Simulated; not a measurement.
# BClH₆N₂Si, SMILES B[Si](N)(N)Cl: a ladder of methods at one geometry

Computed with the Python package of the program (0.2.0).

`bclh6n2si.xyz`
```text
11

B    -1.31350    0.59140   -0.52320
Si    0.41500    0.27580    0.15140
N     0.26860   -0.62230    1.67950
N     1.41460   -0.67990   -1.04030
Cl    1.40930    2.08680    0.46640
H    -2.31060    0.27780    0.05930
H    -1.46750    1.22770   -1.54590
H    -0.20280   -1.47700    1.48890
H    -0.27550   -0.02870    2.38290
H     0.79170   -1.55890   -1.18920
H     1.33620   -0.14970   -1.90930
```

Interactive session:
```pycon
>>> from pathlib import Path
>>> import dft
>>> import numpy as np
>>> geometry = dft.Crystal.molecule_from_extxyz('bclh6n2si.xyz')
>>> model = geometry.calculation().basis(gaussian='cc-pVDZ')
>>> print('functional    E (Ha)        dipole (D)   HOMO (eV)  LUMO (eV)')
functional    E (Ha)        dipole (D)   HOMO (eV)  LUMO (eV)
>>> for name in ['pbe0', 'hse06', 'lda', 'lc_wpbe', 'r2scan0']:
...     report = model.functional(name).forces().orbitals().run(threads=1, backend='cpu', runs_dir='runs').report
...     lines = Path(report['orbitals_path']).read_text().splitlines()
...     field_of = lambda key: [line.split('=')[1].strip() for line in lines if line.startswith(key)]
...     orbitals = [(27.211386 * float(e), s, float(n)) for e, s, n in zip(field_of('Ene='), field_of('Spin='), field_of('Occup='))]
...     homo = max(e for e, _, n in orbitals if n > 0.5)
...     lumo = min(e for e, _, n in orbitals if n < 0.5)
...     dipole = 4.803205 * np.linalg.norm(report['charge_distribution']['dipole_moment_e_ang'])
...     print(f'{name:10s} {report["free_energy_ev"] / 27.211386246:14.6f} {dipole:9.3f} {homo:11.3f} {lumo:10.3f}')
...
pbe0          -887.264651     3.332      -7.029     -2.766
hse06         -887.243044     3.318      -6.625     -3.146
lda           -883.823124     3.017      -5.659     -3.893
lc_wpbe       -887.391757     3.670      -9.816     -0.491
r2scan0       -887.547089     3.449      -7.252     -2.632
```

Notes:
- Total energies depend on the basis set; only differences at equal settings carry meaning.
- The geometry is a force-field or estimated start, not a minimum of this method, and the basis set is short of its limit. A lower total doesn't mark the better method: functionals have no common bound, and MP2 and coupled cluster aren't variational.
- Levels such as HOMO and LUMO are orbital energies: with these approximate functionals they aren't the ionisation energy and electron affinity, and their gap isn't the fundamental gap.
- For Al to Cl the sets with a tight d function, cc-pV(X+d)Z, are usual.
- hse06 follows the composition of plane-wave codes, whose totals differ by tens of mHa, up to about 0.1 Ha, from the form usual in Gaussian-basis programs (wpbeh).
- Wall time of the script: 14 s on 1 thread of AMD EPYC 9R45 96-Core Processor (Zen 5), on a shared host, peak memory 0.33 GiB.

(Lines on the test bed's own set-up are left out of the output.)
